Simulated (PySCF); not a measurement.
The system is CSiF3H3, in a box.

```
C Si F H
1.0
    13.00000    0.00000    0.00000
     0.00000   12.00000    0.00000
     0.00000    0.00000   13.00000
C Si F H
1 1 3 3
Cartesian
  5.5559 5.6229 7.2542
  7.0640 5.9471 6.2737
  8.3346 5.2584 6.9093
  6.9306 5.4026 4.7977
  7.3752 7.4916 6.1723
  5.3590 4.5504 7.3097
  5.6709 6.0055 8.2703
  4.6914 6.1093 6.7980
```

Base run:

| Property | Result |
| --- | --- |
| Program | PySCF 2.14.0 |
| Functional | PBEsol0 |
| Potentials or basis | def2-svp (all-electron) |
| k mesh | 1 × 1 × 1 |
| Occupations | fixed |
| Spin | no spin polarisation |

Its results: gap between the frontier levels 11.75 eV.

The run is repeated on the same cell with these changes: functional from PBEsol0 to PBE. What comes out?

Gap between the frontier levels 9.15 eV.

PBEsol0 gives the wider gap, since exact exchange removes part of the self-interaction.

Caveats: this is a molecule in a periodic box at the Γ point, so its band gap is the HOMO-LUMO gap; the basis of atomic orbitals isn't converged, which shifts pressures, moduli and gaps.

Cost: of two timed runs behind this (inputs of 8 atoms), the shorter took 13 s of wall time and the longer 21 s, on 2 threads of Intel Xeon at 2.7 GHz. The hosts were shared with other jobs.
